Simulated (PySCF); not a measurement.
**GeH₇PSi: core binding energies at several levels of theory**

How much do the core binding energies of GeH₇PSi (`[SiH3][GeH2][PH2]`) depend on the level of theory, and what does each level cost?

Computed with PySCF 2.14.0, with density-fitted response routines of our own, on a single molecule in the gas phase. Atoms count from 0, in the outputs and in this text.

### 1 The molecule as given

10 atoms, charge 0, multiplicity 1; geometry from: GFN2-xTB. The atoms were then displaced at random by about 0.01 Å, so the start is not that level's minimum.

Bonds of the start (Å): Si0–Ge1 2.36, Ge1–P2 2.33, Si0–H3 1.46, Si0–H4 1.48, Si0–H5 1.47, Ge1–H6 1.52, Ge1–H7 1.52, P2–H8 1.38, P2–H9 1.41.

### 2 Optimising the geometry at PBE0-D3(BJ)/def2-SVP

The job: settings as JSON, then the geometry in Å.

```
{"job": {"xc": "PBE0", "basis": "def2-SVP", "d3": "d3bj", "grid": 1, "shake": 0.01, "kind": "geom"}, "charge": 0, "multiplicity": 1}
Si     1.709600     0.678020     0.086060
Ge    -0.193530    -0.670590    -0.273410
P     -2.287280     0.341550    -0.351670
H      2.940130    -0.102030     0.072720
H      1.775890     1.702300    -0.986500
H      1.586510     1.391800     1.370370
H     -0.233000    -1.852920     0.686280
H     -0.075770    -1.400530    -1.600010
H     -2.946980    -0.823300    -0.027630
H     -2.225130     0.714780     1.002750
```

Launch:

```bash
> OMP_NUM_THREADS=1 python probes_run.py task.json out
```

This one command runs all jobs of the session in turn.

The program printed:

```text
step   0  E = -2711.07501634  max force = 0.021420
step   1  E = -2711.07989359  max force = 0.005723
step   2  E = -2711.08023212  max force = 0.001620
step   3  E = -2711.08031861  max force = 0.000874
step   4  E = -2711.08036086  max force = 0.000875
step   5  E = -2711.08038288  max force = 0.000418
step   6  E = -2711.08039701  max force = 0.000349
optimisation converged
```

It took 30 s on 1 thread of Arm Neoverse V1, shared host; peak memory 0.43 GiB.

Step by step:

| step | energy from step 0 (eV) | largest force component (eV/Å) |
| --- | --- | --- |
| 0 | 0.0000 | 1.1015 |
| 1 | -0.1327 | 0.2943 |
| 2 | -0.1419 | 0.0833 |
| 3 | -0.1443 | 0.0449 |
| 4 | -0.1454 | 0.0450 |
| 5 | -0.1460 | 0.0215 |
| 6 | -0.1464 | 0.0179 |

Close pairs (by a distance rule), those that changed most:

| bond | before (Å) | after (Å) | change (Å) |
| --- | --- | --- | --- |
| P2–H8 | 1.377 | 1.430 | +0.052 |
| Si0–H3 | 1.457 | 1.495 | +0.038 |
| P2–H9 | 1.406 | 1.430 | +0.024 |
| Si0–Ge1 | 2.360 | 2.384 | +0.023 |
| Ge1–H7 | 1.519 | 1.542 | +0.023 |
| Si0–H5 | 1.474 | 1.495 | +0.021 |
| Ge1–H6 | 1.523 | 1.543 | +0.020 |
| Si0–H4 | 1.485 | 1.494 | +0.010 |

The end geometry stands in the next job.

| at the end point | value |
| --- | --- |
| point group (found at 0.08 Å tolerance) | C1 |
| rotational constants (GHz, main isotopes) | 6.090, 2.021, 1.594 |
| dipole moment (D) | 0.83 |

### 3 Core holes by ΔSCF: SCAN, X2C

The job: settings as JSON, then the geometry in Å.

```
{"job": {"kind": "xps"}, "charge": 0, "multiplicity": 1}
Si     1.625685     0.697598     0.075439
Ge    -0.171650    -0.822471    -0.298849
P     -2.153721     0.408641    -0.337267
H      2.935810    -0.022353     0.091768
H      1.647825     1.729471    -1.005133
H      1.432354     1.379814     1.391926
H     -0.183945    -1.923625     0.782635
H     -0.020575    -1.494371    -1.678423
H     -2.993468    -0.721840    -0.091585
H     -2.068856     0.748587     1.048922
```

Method: delta-SCF UKS SCAN, pcX-2 on the ionised atom, pcseg-1 elsewhere, spin-free X2C.

The program printed:

```text
ground state, core basis on atom 0 (Si), 140 functions
  cycle   1  E = -2730.38243579  |g| = 2.03e-01
  cycle   2  E = -2730.37810458  |g| = 2.14e-01
  cycle   3  E = -2730.39394472  |g| = 4.62e-02
  cycle   4  E = -2730.39487169  |g| = 1.09e-02
  cycle   5  E = -2730.39493177  |g| = 2.14e-03
  cycle   6  E = -2730.39493370  |g| = 6.86e-04
  cycle   7  E = -2730.39493171  |g| = 2.01e-04
  E(ground) = -2730.53680274 Eh
hole in Si 1s of atom 0
  cycle   1  E = -2661.46440184  |g| = 4.35e+00
  cycle   2  E = -2660.33282476  |g| = 2.43e+00
  cycle   3  E = -2655.28175290  |g| = 2.06e+00
  cycle   4  E = -2661.20019812  |g| = 1.00e+00
  cycle   5  E = -2662.44327285  |g| = 3.24e-01
  cycle   6  E = -2662.51183613  |g| = 1.57e-01
  cycle   7  E = -2662.53100633  |g| = 6.77e-02
  cycle   8  E = -2662.53486295  |g| = 2.43e-02
  cycle   9  E = -2662.53524721  |g| = 7.48e-03
  cycle  10  E = -2662.53528534  |g| = 2.01e-03
  cycle  11  E = -2662.53528950  |g| = 4.88e-04
  E(ion) = -2662.68501054 Eh   <S^2> = 0.7525   hole on atom = 1.000   binding energy = 1846.341 eV
hole in Si 2p of atom 0
  cycle   1  E = -2726.12243418  |g| = 1.23e+00
  cycle   2  E = -2725.61637604  |g| = 1.29e+00
  cycle   3  E = -2726.35489141  |g| = 3.34e-01
  cycle   4  E = -2726.44634305  |g| = 1.20e-01
  cycle   5  E = -2726.45537993  |g| = 4.97e-02
  cycle   6  E = -2726.45727791  |g| = 1.19e-02
  cycle   7  E = -2726.45738180  |g| = 4.04e-03
  cycle   8  E = -2726.45739459  |g| = 8.83e-04
  cycle   9  E = -2726.45739554  |g| = 3.39e-04
  E(ion) = -2726.61092623 Eh   <S^2> = 0.7526   hole on atom = 1.002   binding energy = 106.829 eV
  2p3/2 = 106.614 eV   2p1/2 = 107.237 eV
ground state, core basis on atom 2 (P), 140 functions
  cycle   1  E = -2730.41673009  |g| = 3.40e-01
  cycle   2  E = -2730.41654417  |g| = 4.01e-02
  cycle   3  E = -2730.41595306  |g| = 5.81e-02
  cycle   4  E = -2730.41716174  |g| = 4.68e-03
  cycle   5  E = -2730.41716778  |g| = 1.56e-03
  cycle   6  E = -2730.41716615  |g| = 2.46e-04
  E(ground) = -2730.57025842 Eh
hole in P 1s of atom 2
  cycle   1  E = -2650.25424161  |g| = 4.72e+00
  cycle   2  E = -2648.76459960  |g| = 2.50e+00
  cycle   3  E = -2641.51223501  |g| = 2.42e+00
  cycle   4  E = -2651.34165908  |g| = 3.07e-01
  cycle   5  E = -2651.36554997  |g| = 2.68e-01
  cycle   6  E = -2651.41102413  |g| = 3.55e-02
  cycle   7  E = -2651.41179009  |g| = 1.11e-02
  cycle   8  E = -2651.41187637  |g| = 2.97e-03
  cycle   9  E = -2651.41187944  |g| = 1.09e-03
  cycle  10  E = -2651.41187928  |g| = 3.98e-04
  E(ion) = -2651.56585156 Eh   <S^2> = 0.7521   hole on atom = 1.000   binding energy = 2149.819 eV
hole in P 2p of atom 2
  cycle   1  E = -2724.99234930  |g| = 1.38e+00
  cycle   2  E = -2724.63142025  |g| = 1.31e+00
  cycle   3  E = -2725.29564958  |g| = 3.35e-01
  cycle   4  E = -2725.37841836  |g| = 1.22e-01
  cycle   5  E = -2725.38844845  |g| = 3.38e-02
  cycle   6  E = -2725.38914131  |g| = 1.36e-02
  cycle   7  E = -2725.38925599  |g| = 3.94e-03
  cycle   8  E = -2725.38927043  |g| = 1.27e-03
  cycle   9  E = -2725.38927291  |g| = 6.00e-04
  cycle  10  E = -2725.38927359  |g| = 2.52e-04
  E(ion) = -2725.55369931 Eh   <S^2> = 0.7539   hole on atom = 1.002   binding energy = 136.508 eV
  2p3/2 = 136.273 eV   2p1/2 = 137.164 eV
```

Run time: 16 s. Hardware: 1 thread of Arm Neoverse V1, shared host; peak memory 0.43 GiB.

The holes in one table. −ε is the ground-state orbital energy:

| hole | stands for | environment | ΔSCF (eV; 2p as the shell's mean) | −ε (eV) | ⟨S²⟩ |
| --- | --- | --- | --- | --- | --- |
| Si1s on Si0 | Si0 | silicon bonded to Ge, 3 H | 1846.34 | 1793.5 | 0.753 |
| Si2p on Si0 | Si0 | silicon bonded to Ge, 3 H | 106.82 | 96.3 | 0.753 |
| P1s on P2 | P2 | phosphorus bonded to Ge, 2 H | 2149.82 | 2092.8 | 0.752 |
| P2p on P2 | P2 | phosphorus bonded to Ge, 2 H | 136.57 | 125.8 | 0.754 |

With the spin-orbit splitting: Si0 2p3/2 106.61, 2p1/2 107.24 eV; P2 2p3/2 136.27, 2p1/2 137.16 eV. The table gives each 2p level as the mean over the whole 2p shell (two parts 2p3/2, one part 2p1/2), which differs a little from the single hole in the log.

### 4 X-ray photoelectron lines: B3LYP, X2C

Same as in step 3 but for these lines:

```diff
@@ -1,2 +1,2 @@
-{"job": {"kind": "xps"}, "charge": 0, "multiplicity": 1}
+{"job": {"kind": "xps", "xc": "B3LYP"}, "charge": 0, "multiplicity": 1}
 Si     1.625685     0.697598     0.075439
```

With the program's defaults for keys left out, this is: delta-SCF UKS B3LYP, pcX-2 on the ionised atom, pcseg-1 elsewhere, spin-free X2C.

The program printed:

```text
ground state, core basis on atom 0 (Si), 140 functions
  cycle   1  E = -2730.48222953  |g| = 1.47e-01
  cycle   2  E = -2730.48344457  |g| = 1.27e-01
  cycle   3  E = -2730.48884509  |g| = 2.50e-02
  cycle   4  E = -2730.48910414  |g| = 4.72e-03
  cycle   5  E = -2730.48911201  |g| = 6.71e-04
  cycle   6  E = -2730.48911092  |g| = 1.87e-04
  E(ground) = -2730.49277236 Eh
hole in Si 1s of atom 0
  cycle   1  E = -2661.59600869  |g| = 4.39e+00
  cycle   2  E = -2661.80529016  |g| = 2.05e+00
  cycle   3  E = -2662.42576642  |g| = 6.29e-01
  cycle   4  E = -2662.65236506  |g| = 2.21e-01
  cycle   5  E = -2662.68756251  |g| = 3.63e-02
  cycle   6  E = -2662.68834172  |g| = 1.45e-02
  cycle   7  E = -2662.68849826  |g| = 3.18e-03
  cycle   8  E = -2662.68850292  |g| = 4.21e-04
  E(ion) = -2662.69216274 Eh   <S^2> = 0.7519   hole on atom = 1.000   binding energy = 1844.949 eV
hole in Si 2p of atom 0
  cycle   1  E = -2726.22371890  |g| = 1.22e+00
  cycle   2  E = -2726.17105498  |g| = 1.02e+00
  cycle   3  E = -2726.54279299  |g| = 1.66e-01
  cycle   4  E = -2726.56236119  |g| = 6.25e-02
  cycle   5  E = -2726.56517512  |g| = 1.63e-02
  cycle   6  E = -2726.56536324  |g| = 2.64e-03
  cycle   7  E = -2726.56536809  |g| = 7.84e-04
  cycle   8  E = -2726.56536724  |g| = 2.04e-04
  E(ion) = -2726.56909909 Eh   <S^2> = 0.7530   hole on atom = 1.002   binding energy = 106.769 eV
  2p3/2 = 106.549 eV   2p1/2 = 107.167 eV
ground state, core basis on atom 2 (P), 140 functions
  cycle   1  E = -2730.51953014  |g| = 1.93e-01
  cycle   2  E = -2730.51966778  |g| = 3.40e-02
  cycle   3  E = -2730.51971653  |g| = 1.78e-02
  cycle   4  E = -2730.51976747  |g| = 3.76e-03
  cycle   5  E = -2730.51977354  |g| = 4.34e-04
  E(ground) = -2730.52337332 Eh
hole in P 1s of atom 2
  cycle   1  E = -2650.42761221  |g| = 4.76e+00
  cycle   2  E = -2650.67486191  |g| = 2.12e+00
  cycle   3  E = -2651.22687265  |g| = 7.59e-01
  cycle   4  E = -2651.53231392  |g| = 2.66e-01
  cycle   5  E = -2651.57932423  |g| = 2.97e-02
  cycle   6  E = -2651.57978895  |g| = 1.38e-02
  cycle   7  E = -2651.57991036  |g| = 2.17e-03
  cycle   8  E = -2651.57991239  |g| = 5.35e-04
  cycle   9  E = -2651.57991516  |g| = 1.49e-04
  E(ion) = -2651.58341638 Eh   <S^2> = 0.7519   hole on atom = 1.000   binding energy = 2148.066 eV
hole in P 2p of atom 2
  cycle   1  E = -2725.12008712  |g| = 1.37e+00
  cycle   2  E = -2725.05106607  |g| = 1.14e+00
  cycle   3  E = -2725.48319339  |g| = 1.89e-01
  cycle   4  E = -2725.50653439  |g| = 7.06e-02
  cycle   5  E = -2725.50997926  |g| = 1.04e-02
  cycle   6  E = -2725.51004699  |g| = 1.63e-03
  cycle   7  E = -2725.51004686  |g| = 7.15e-04
  cycle   8  E = -2725.51004837  |g| = 1.82e-04
  E(ion) = -2725.51359599 Eh   <S^2> = 0.7525   hole on atom = 1.002   binding energy = 136.323 eV
  2p3/2 = 136.088 eV   2p1/2 = 136.973 eV
```

Run time: 22 s. Hardware: 1 thread of Arm Neoverse V1, shared host; peak memory 0.57 GiB.

Binding energies by hole, beside the orbital energy of the ground state; the difference holds orbital relaxation and, for a density functional, its self-interaction error:

| hole | stands for | environment | ΔSCF (eV; 2p as the shell's mean) | −ε (eV) | ⟨S²⟩ |
| --- | --- | --- | --- | --- | --- |
| Si1s on Si0 | Si0 | silicon bonded to Ge, 3 H | 1844.95 | 1803.0 | 0.752 |
| Si2p on Si0 | Si0 | silicon bonded to Ge, 3 H | 106.75 | 99.0 | 0.753 |
| P1s on P2 | P2 | phosphorus bonded to Ge, 2 H | 2148.07 | 2102.3 | 0.752 |
| P2p on P2 | P2 | phosphorus bonded to Ge, 2 H | 136.38 | 128.1 | 0.752 |

With the spin-orbit splitting: Si0 2p3/2 106.55, 2p1/2 107.17 eV; P2 2p3/2 136.09, 2p1/2 136.97 eV. The table gives each 2p level as the mean over the whole 2p shell (two parts 2p3/2, one part 2p1/2), which differs a little from the single hole in the log.

### 5 Core holes by ΔSCF: PBE0, X2C

Same as in step 4 but for these lines:

```diff
@@ -1,2 +1,2 @@
-{"job": {"kind": "xps", "xc": "B3LYP"}, "charge": 0, "multiplicity": 1}
+{"job": {"kind": "xps", "xc": "PBE0"}, "charge": 0, "multiplicity": 1}
 Si     1.625685     0.697598     0.075439
```

With the program's defaults for keys left out, this is: delta-SCF UKS PBE0, pcX-2 on the ionised atom, pcseg-1 elsewhere, spin-free X2C.

The program printed:

```text
ground state, core basis on atom 0 (Si), 140 functions
  cycle   1  E = -2729.85977080  |g| = 1.39e-01
  cycle   2  E = -2729.86155815  |g| = 1.10e-01
  cycle   3  E = -2729.86566191  |g| = 2.12e-02
  cycle   4  E = -2729.86584499  |g| = 4.20e-03
  cycle   5  E = -2729.86585087  |g| = 5.28e-04
  cycle   6  E = -2729.86585087  |g| = 1.73e-04
  E(ground) = -2729.86874393 Eh
hole in Si 1s of atom 0
  cycle   1  E = -2661.00348661  |g| = 4.38e+00
  cycle   2  E = -2661.40852549  |g| = 1.89e+00
  cycle   3  E = -2661.93355555  |g| = 5.10e-01
  cycle   4  E = -2662.07393043  |g| = 1.71e-01
  cycle   5  E = -2662.09497483  |g| = 2.44e-02
  cycle   6  E = -2662.09533915  |g| = 8.80e-03
  cycle   7  E = -2662.09539757  |g| = 1.96e-03
  cycle   8  E = -2662.09539886  |g| = 3.24e-04
  E(ion) = -2662.09827705 Eh   <S^2> = 0.7520   hole on atom = 1.000   binding energy = 1844.128 eV
hole in Si 2p of atom 0
  cycle   1  E = -2725.61305788  |g| = 1.22e+00
  cycle   2  E = -2725.63909494  |g| = 9.27e-01
  cycle   3  E = -2725.93787526  |g| = 1.39e-01
  cycle   4  E = -2725.95150326  |g| = 5.09e-02
  cycle   5  E = -2725.95338366  |g| = 1.18e-02
  cycle   6  E = -2725.95348428  |g| = 2.05e-03
  cycle   7  E = -2725.95348553  |g| = 7.42e-04
  cycle   8  E = -2725.95348684  |g| = 2.14e-04
  E(ion) = -2725.95642486 Eh   <S^2> = 0.7537   hole on atom = 1.002   binding energy = 106.460 eV
  2p3/2 = 106.241 eV   2p1/2 = 106.856 eV
ground state, core basis on atom 2 (P), 140 functions
  cycle   1  E = -2729.89702532  |g| = 2.42e-01
  cycle   2  E = -2729.89711774  |g| = 2.33e-02
  cycle   3  E = -2729.89713980  |g| = 1.27e-02
  cycle   4  E = -2729.89716239  |g| = 2.13e-03
  cycle   5  E = -2729.89716304  |g| = 2.42e-04
  E(ground) = -2729.90000779 Eh
hole in P 1s of atom 2
  cycle   1  E = -2649.83119809  |g| = 4.76e+00
  cycle   2  E = -2650.24395230  |g| = 1.97e+00
  cycle   3  E = -2650.74830633  |g| = 6.34e-01
  cycle   4  E = -2650.95319259  |g| = 2.12e-01
  cycle   5  E = -2650.98304685  |g| = 2.12e-02
  cycle   6  E = -2650.98329218  |g| = 8.73e-03
  cycle   7  E = -2650.98333785  |g| = 1.42e-03
  cycle   8  E = -2650.98333915  |g| = 4.15e-04
  E(ion) = -2650.98609819 Eh   <S^2> = 0.7519   hole on atom = 1.000   binding energy = 2147.357 eV
hole in P 2p of atom 2
  cycle   1  E = -2724.50660980  |g| = 1.36e+00
  cycle   2  E = -2724.52128679  |g| = 1.04e+00
  cycle   3  E = -2724.87675700  |g| = 1.61e-01
  cycle   4  E = -2724.89365823  |g| = 5.79e-02
  cycle   5  E = -2724.89596991  |g| = 8.16e-03
  cycle   6  E = -2724.89601107  |g| = 1.34e-03
  cycle   7  E = -2724.89601207  |g| = 6.06e-04
  cycle   8  E = -2724.89601159  |g| = 1.88e-04
  E(ion) = -2724.89880929 Eh   <S^2> = 0.7529   hole on atom = 1.002   binding energy = 136.090 eV
  2p3/2 = 135.853 eV   2p1/2 = 136.735 eV
```

It took 22 s on 1 thread of Arm Neoverse V1, shared host; peak memory 0.53 GiB.

Binding energies by hole, beside the orbital energy of the ground state; the difference holds orbital relaxation and, for a density functional, its self-interaction error:

| hole | stands for | environment | ΔSCF (eV; 2p as the shell's mean) | −ε (eV) | ⟨S²⟩ |
| --- | --- | --- | --- | --- | --- |
| Si1s on Si0 | Si0 | silicon bonded to Ge, 3 H | 1844.13 | 1806.8 | 0.752 |
| Si2p on Si0 | Si0 | silicon bonded to Ge, 3 H | 106.45 | 99.7 | 0.754 |
| P1s on P2 | P2 | phosphorus bonded to Ge, 2 H | 2147.36 | 2106.5 | 0.752 |
| P2p on P2 | P2 | phosphorus bonded to Ge, 2 H | 136.15 | 129.0 | 0.753 |

With the spin-orbit splitting: Si0 2p3/2 106.24, 2p1/2 106.86 eV; P2 2p3/2 135.85, 2p1/2 136.73 eV. The table gives each 2p level as the mean over the whole 2p shell (two parts 2p3/2, one part 2p1/2), which differs a little from the single hole in the log.

### 6 Core holes by ΔSCF: PBE, X2C

Same as in step 5 but for these lines:

```diff
@@ -1,2 +1,2 @@
-{"job": {"kind": "xps", "xc": "PBE0"}, "charge": 0, "multiplicity": 1}
+{"job": {"kind": "xps", "xc": "PBE"}, "charge": 0, "multiplicity": 1}
 Si     1.625685     0.697598     0.075439
```

With the program's defaults for keys left out, this is: delta-SCF UKS PBE, pcX-2 on the ionised atom, pcseg-1 elsewhere, spin-free X2C.

The program printed:

```text
ground state, core basis on atom 0 (Si), 140 functions
  cycle   1  E = -2729.75001188  |g| = 1.87e-01
  cycle   2  E = -2729.74851842  |g| = 1.83e-01
  cycle   3  E = -2729.75928991  |g| = 5.79e-02
  cycle   4  E = -2729.76072313  |g| = 8.66e-03
  cycle   5  E = -2729.76075676  |g| = 2.50e-03
  cycle   6  E = -2729.76076013  |g| = 4.53e-04
  E(ground) = -2729.76477133 Eh
hole in Si 1s of atom 0
  cycle   1  E = -2660.93113865  |g| = 4.42e+00
  cycle   2  E = -2658.97593957  |g| = 2.73e+00
  cycle   3  E = -2650.95119567  |g| = 2.64e+00
  cycle   4  E = -2661.92386378  |g| = 3.71e-01
  cycle   5  E = -2661.94624658  |g| = 3.25e-01
  cycle   6  E = -2662.02795021  |g| = 6.61e-02
  cycle   7  E = -2662.03141822  |g| = 1.81e-02
  cycle   8  E = -2662.03167633  |g| = 5.33e-03
  cycle   9  E = -2662.03169306  |g| = 1.60e-03
  cycle  10  E = -2662.03169660  |g| = 3.26e-04
  E(ion) = -2662.03569267 Eh   <S^2> = 0.7515   hole on atom = 1.000   binding energy = 1843.002 eV
hole in Si 2p of atom 0
  cycle   1  E = -2725.51661615  |g| = 1.23e+00
  cycle   2  E = -2724.08844376  |g| = 1.69e+00
  cycle   3  E = -2725.63037066  |g| = 4.89e-01
  cycle   4  E = -2725.84087150  |g| = 1.61e-01
  cycle   5  E = -2725.85420434  |g| = 8.28e-02
  cycle   6  E = -2725.85964893  |g| = 1.83e-02
  cycle   7  E = -2725.85992856  |g| = 5.54e-03
  cycle   8  E = -2725.85995288  |g| = 1.67e-03
  cycle   9  E = -2725.85995561  |g| = 5.01e-04
  cycle  10  E = -2725.85995600  |g| = 8.91e-05
  E(ion) = -2725.86403465 Eh   <S^2> = 0.7522   hole on atom = 1.002   binding energy = 106.144 eV
  2p3/2 = 105.920 eV   2p1/2 = 106.543 eV
ground state, core basis on atom 2 (P), 140 functions
  cycle   1  E = -2729.79183372  |g| = 3.10e-01
  cycle   2  E = -2729.79192600  |g| = 3.95e-02
  cycle   3  E = -2729.79192507  |g| = 2.83e-02
  cycle   4  E = -2729.79208641  |g| = 7.09e-03
  cycle   5  E = -2729.79210435  |g| = 1.31e-03
  cycle   6  E = -2729.79210544  |g| = 2.38e-04
  E(ground) = -2729.79606356 Eh
hole in P 1s of atom 2
  cycle   1  E = -2649.76383625  |g| = 4.79e+00
  cycle   2  E = -2647.59187186  |g| = 2.80e+00
  cycle   3  E = -2638.34105050  |g| = 2.77e+00
  cycle   4  E = -2650.82903151  |g| = 3.52e-01
  cycle   5  E = -2650.82559345  |g| = 3.81e-01
  cycle   6  E = -2650.92343418  |g| = 3.16e-02
  cycle   7  E = -2650.92411859  |g| = 1.19e-02
  cycle   8  E = -2650.92421885  |g| = 3.10e-03
  cycle   9  E = -2650.92422154  |g| = 1.06e-03
  cycle  10  E = -2650.92422220  |g| = 2.19e-04
  E(ion) = -2650.92805949 Eh   <S^2> = 0.7514   hole on atom = 1.000   binding energy = 2146.108 eV
hole in P 2p of atom 2
  cycle   1  E = -2724.41262006  |g| = 1.37e+00
  cycle   2  E = -2722.34054116  |g| = 1.85e+00
  cycle   3  E = -2724.41311203  |g| = 6.31e-01
  cycle   4  E = -2724.79130318  |g| = 1.44e-01
  cycle   5  E = -2724.79785685  |g| = 8.86e-02
  cycle   6  E = -2724.80395973  |g| = 2.28e-02
  cycle   7  E = -2724.80431371  |g| = 4.54e-03
  cycle   8  E = -2724.80432895  |g| = 1.60e-03
  cycle   9  E = -2724.80433150  |g| = 3.29e-04
  E(ion) = -2724.80821556 Eh   <S^2> = 0.7517   hole on atom = 1.002   binding energy = 135.726 eV
  2p3/2 = 135.498 eV   2p1/2 = 136.389 eV
```

Run time: 11 s. Hardware: 1 thread of Arm Neoverse V1, shared host; peak memory 0.42 GiB.

Binding energies by hole, beside the orbital energy of the ground state; the difference holds orbital relaxation and, for a density functional, its self-interaction error:

| hole | stands for | environment | ΔSCF (eV; 2p as the shell's mean) | −ε (eV) | ⟨S²⟩ |
| --- | --- | --- | --- | --- | --- |
| Si1s on Si0 | Si0 | silicon bonded to Ge, 3 H | 1843.00 | 1783.6 | 0.752 |
| Si2p on Si0 | Si0 | silicon bonded to Ge, 3 H | 106.13 | 94.2 | 0.752 |
| P1s on P2 | P2 | phosphorus bonded to Ge, 2 H | 2146.11 | 2081.5 | 0.751 |
| P2p on P2 | P2 | phosphorus bonded to Ge, 2 H | 135.79 | 122.9 | 0.752 |

With the spin-orbit splitting: Si0 2p3/2 105.92, 2p1/2 106.54 eV; P2 2p3/2 135.50, 2p1/2 136.39 eV. The table gives each 2p level as the mean over the whole 2p shell (two parts 2p3/2, one part 2p1/2), which differs a little from the single hole in the log.

[end of part 1 of 2]
